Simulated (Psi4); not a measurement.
# C6H10O2 (methylacetylacetone): r2SCAN/def2-TZVP (density fitting)

What is the vertical ionisation energy of C6H10O2 (methylacetylacetone) at r2SCAN/def2-TZVP (density fitting)? 

Program for the calculation: Psi4 1.11.

## (1) Starting point

C6H10O2: 18 atoms, total charge 0, spin state singlet. SMILES: `CC(=O)C(C)C(C)=O`. Geometry: relaxed at PBE0-D4/def2-TZVP. This is one conformer, not always the lowest.

Some bond lengths: C1–C2 1.500 Å, C2–O3 1.206 Å, C2–C4 1.531 Å, C4–C5 1.518 Å, C4–C6 1.531 Å, C6–C7 1.498 Å, C6–O8 1.205 Å, C1–H9 1.093 Å, C1–H10 1.088 Å, C1–H11 1.093 Å, C4–H12 1.093 Å, C5–H13 1.092 Å, C5–H14 1.092 Å, C5–H15 1.090 Å, C7–H16 1.088 Å, C7–H17 1.093 Å. Some angles: C1–C2–O3 122.5°, C1–C2–C4 117.2°, O3–C2–C4 120.2°, C2–C4–C5 114.5°, C2–C4–C6 105.2°, C5–C4–C6 111.7°, C4–C6–C7 115.8°, C4–C6–O8 121.0°, C7–C6–O8 123.2°, C2–C1–H9 110.2°.

## (2) A single-point energy at r2SCAN/def2-TZVP (density fitting)

input.dat reads:

```
memory 2.2 GB

molecule mol {
  0 1
  C     -2.064270    -0.548380     0.405820
  C     -0.660470    -0.569390     0.933390
  O     -0.283020    -1.383580     1.738680
  C      0.316680     0.461920     0.363990
  C     -0.301010     1.815310     0.062890
  C      0.897850    -0.188120    -0.894740
  C      2.063670    -1.103420    -0.677690
  O      0.414150     0.017210    -1.979130
  H     -2.057240    -0.510230    -0.686790
  H     -2.599020    -1.428940     0.755840
  H     -2.580110     0.351950     0.750390
  H      1.115010     0.538790     1.105930
  H      0.473010     2.519890    -0.246760
  H     -0.797050     2.226010     0.944540
  H     -1.021600     1.745290    -0.751330
  H      2.276980    -1.669410    -1.582530
  H      1.867290    -1.770710     0.165460
  H      2.939140    -0.504170    -0.407970
  symmetry c1
}

set basis def2-TZVP
set puream true
set e_convergence 1e-09
set d_convergence 1e-08
set scf_type df
set dft_radial_points 99
set dft_spherical_points 590

energy('r2scan')
```

Launch:

```sh
$ psi4 input.dat output.dat -n 1
```

output.dat:

```text
[...]
  Running in c1 symmetry.
[...]
  Nuclear repulsion =  383.779186210406749
[...]
  Multiplicity = 1
[...]
  Nalpha       = 31
  Nbeta        = 31
[...]
    Number of basis functions: 308
[...]
   @DF-RKS iter   1:  -384.25419378756862   -8.14992e-02   4.22141e-03 DIIS/ADIIS
[...]
   @DF-RKS iter  14:  -385.04316275753149   -5.11591e-12   2.32964e-09 DIIS
[...]
    Orbital Energies [Eh]
    ---------------------
    Doubly Occupied:
       1A    -18.952129     2A    -18.950412     3A    -10.134801
       4A    -10.134464     5A    -10.060265     6A    -10.043009
       7A    -10.042220     8A    -10.039842     9A     -1.024770
      10A     -1.018560    11A     -0.785585    12A     -0.726054
      13A     -0.706858    14A     -0.634245    15A     -0.537090
      16A     -0.493519    17A     -0.462217    18A     -0.452524
      19A     -0.435798    20A     -0.415145    21A     -0.406404
      22A     -0.406095    23A     -0.385987    24A     -0.374884
      25A     -0.359738    26A     -0.351455    27A     -0.344633
      28A     -0.336541    29A     -0.330726    30A     -0.236365
      31A     -0.220627
[...]
  @DF-RKS Final Energy:  -385.04316275753149
   => Energetics <=
    Nuclear Repulsion Energy =            383.7791862104067491
    One-Electron Energy =               -1283.2756220750970897
    Two-Electron Energy =                 567.7728213823922943
    DFT Exchange-Correlation Energy =     -53.3195482752335081
    Empirical Dispersion Energy =           0.0000000000000000
    VV10 Nonlocal Energy =                  0.0000000000000000
    Total Energy =                       -385.0431627575314906
[...]
 Multipole Moments:
 ------------------------------------------------------------------------------------
     Multipole            Electronic (a.u.)      Nuclear  (a.u.)        Total (a.u.)
 ------------------------------------------------------------------------------------
 L = 1.  Multiply by 2.5417464519 to convert [e a0] to [Debye]
 Dipole X            :          0.8194008           -0.7489487            0.0704521
 Dipole Y            :         -2.6665646            3.2023492            0.5357846
 Dipole Z            :          0.0168124            0.1640394            0.1808518
 Magnitude           :                                                    0.5698561
[...]
```

Wall time 7.4 min (1 thread of AMD EPYC 7B13 (Zen 3), shared host); peak memory 1.9 GiB.

## (3) The doublet cation: energy and gradient at U-r2SCAN/def2-TZVP (density fitting)

calc.in reads:

```
memory 2200 mb

molecule {
  1 2
  C
  C 1 1.499809
  O 2 1.205764 1 122.50589
  C 2 1.530568 3 120.23823 1 -177.471
  C 4 1.517849 2 114.50628 3 -146.17747
  C 4 1.531245 5 111.70986 2 119.43984
  C 6 1.498006 4 115.82704 5 150.67557
  O 6 1.205001 7 123.15475 4 -178.53193
  H 1 1.093298 2 110.24328 3 -129.47777
  H 1 1.088052 9 110.66429 2 -121.41852
  H 1 1.09335 10 109.46112 9 117.46089
  H 4 1.092573 5 111.67435 6 121.20975
  H 5 1.091523 4 110.07564 12 55.23562
  H 5 1.091804 13 107.96522 4 121.43684
  H 5 1.089544 13 107.36589 14 117.50006
  H 7 1.088385 6 110.47583 8 -10.08764
  H 7 1.093043 16 111.04093 6 122.55934
  H 7 1.094668 16 109.43739 17 117.56615
  units angstrom
  symmetry c1
}

set basis def2-TZVP
set reference uks
set puream true
set e_convergence 1e-09
set d_convergence 1e-08
set scf_type df
set dft_radial_points 99
set dft_spherical_points 590
set maxiter 100

E, wfn = gradient("r2scan", return_wfn=True)
oeprop(wfn, "QUADRUPOLE", "LOWDIN_CHARGES", "MULLIKEN_CHARGES", title="R2SCAN")
print_variables()
```

Launch:

```sh
$ psi4 -i calc.in -o calc.out -n 1
```

calc.out, shortened:

```text
[...]
  Running in c1 symmetry.
[...]
  Nuclear repulsion =  383.779181493293436
[...]
  Multiplicity = 2
[...]
  Nalpha       = 31
  Nbeta        = 30
[...]
    Number of basis functions: 308
[...]
   @DF-UKS iter   1:  -384.09973836634663    7.29559e-02   3.74519e-03 ADIIS/DIIS
[...]
   @DF-UKS iter  20:  -384.72083283207996   -5.00222e-12   7.01539e-09 DIIS
[...]
   @S^2 Observed:                7.603800380E-01
[...]
  @DF-UKS Final Energy:  -384.72083283207996
   => Energetics <=
    Nuclear Repulsion Energy =            383.7791814932934358
    One-Electron Energy =               -1270.2267084623063056
    Two-Electron Energy =                 554.6778499191409537
    DFT Exchange-Correlation Energy =     -52.9511557822080619
    Empirical Dispersion Energy =           0.0000000000000000
    VV10 Nonlocal Energy =                  0.0000000000000000
    Total Energy =                       -384.7208328320799637
  UHF NO Occupations:
  HONO-2 :   29  A 1.9993932
  HONO-1 :   30  A 1.9965447
[...]
  -Total Gradient:
     Atom            X                  Y                   Z
    ------   -----------------  -----------------  -----------------
       1        0.000245826703     0.004517976639     0.004199277485
       2       -0.007705083210     0.016530573240     0.015758245164
       3        0.003295477426    -0.011911084760    -0.000282037033
       4        0.018950005232    -0.013823002377    -0.007157267809
       5        0.000757921356     0.002142059417     0.005872290621
       6       -0.024908077622     0.002891326726     0.000512631149
       7       -0.004226227111     0.000123126372    -0.004151915132
       8        0.010794025807     0.003998110117    -0.005629443814
       9       -0.000432630926    -0.000576334724    -0.001785689749
      10        0.000186907984    -0.000198643650    -0.000408564845
      11        0.001277888577    -0.000584328581    -0.002058800270
      12       -0.002221364310    -0.001565582852    -0.002966063857
[...]
```

Run time: 19 min. Hardware: 1 thread of AMD EPYC 7B13 (Zen 3), shared host; peak memory 1.9 GiB.

## (4) Outcome

At r2SCAN/def2-TZVP (density fitting):

```
                                          quantity          value
                     singlet C6H10O2: total energy  -385.04316 Eh
                    singlet C6H10O2: dipole moment         1.45 D
                      singlet C6H10O2: HOMO energy       -6.00 eV
                      singlet C6H10O2: LUMO energy       -2.17 eV
                    singlet C6H10O2: HOMO–LUMO gap        3.83 eV
                      doublet cation: total energy  -384.72083 Eh
doublet cation: HOMO energy (highest over α and β)      -12.10 eV
 doublet cation: LUMO energy (lowest over α and β)      -11.52 eV
                              doublet cation: ⟨S²⟩          0.760
          doublet cation: largest force on an atom     1.290 eV/Å
vertical ionisation energy (to the doublet cation)       8.771 eV
```

The vertical ionisation energy comes to 8.77 eV (846 kJ/mol). −ε(HOMO) before ionisation, 6.00 eV, is 2.77 eV below this ionisation energy. Mulliken charges (doublet cation) run from -0.36 on C1 to +0.24 on C6; they depend strongly on the basis.
